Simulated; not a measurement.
# RePt2: the cost of one run

Computed with an electronic-structure code (DFT PBE, scalar-relativistic, plane waves, PAW, unless a step's input says otherwise).

1 further run of the same task is left out (set aside as unsound or not needed).

## 1. Starting point

It takes space group Immm (No. 71, orthorhombic). Conventional cell: a = 2.792 Å, b = 3.981 Å, c = 8.354 Å, α = 90.00°, β = 90.00°, γ = 90.00°. Around Pt (site symmetry mm2) lie 7 Pt at 2.72 to 2.83 Å and 5 W at 2.79 to 2.81 Å. W (site symmetry mmm) is surrounded by 10 Pt at 2.79 to 2.81 Å and 2 W at 2.79 Å.

Structure file:

```cif
data_structure
_symmetry_space_group_name_H-M 'P 1'
_symmetry_Int_Tables_number 1
_cell_length_a 4.8328
_cell_length_b 4.8328
_cell_length_c 4.8328
_cell_angle_alpha 146.421
_cell_angle_beta 131.360
_cell_angle_gamma 60.402
_cell_volume 46.42
loop_
_atom_site_label
_atom_site_type_symbol
_atom_site_fract_x
_atom_site_fract_y
_atom_site_fract_z
_atom_site_occupancy
Pt1 Pt 0.66302 0.66302 0.00000 1
Pt2 Pt 0.33698 0.33698 0.00000 1
W1 W 0.00000 0.00000 0.00000 1
```

It goes back to an entry of the Materials Project, which need not be the stable form.

This cell was relaxed beforehand with the same method: volume 15.47 Å³/atom, gap on the mesh none (metal).

## 2. Swap W → Re

RePt2 starts from the relaxed positions of Pt2W, with all lengths scaled by 0.983, a guess from tabulated radii.

## 3. Probe: one point at the start (RePt2)

The input, input.yaml:

```yaml
crystal:
  lattice:
    - [-1.3718085122, 1.9558231782, 4.1044422387]
    - [1.3718085122, -1.9558231782, 4.1044422387]
    - [1.3718085122, 1.9558231782, -4.1044422387]
  atoms:
    - { symbol: Pt, position: [0.6630217223, 0.6630217223, 0.0] }
    - { symbol: Pt, position: [0.3369782777, 0.3369782777, 0.0] }
    - { symbol: Re, position: [0.0, 0.0, 0.0] }
basis:
  ecutwfc: 420
kpoints:
  mp_grid: { grid: [8, 8, 8] }
hamiltonian:
  xc: pbe
scf:
  occupations: { method: gaussian, width: 0.1 }
output:
  forces: true
  stress: true
  eigenvalues: true
```

**Question.** How long does this run take on 1 thread of an x86-64 CPU, shared host, and how much memory does it need?

About 2.6 s, with a peak of 0.45 GiB.
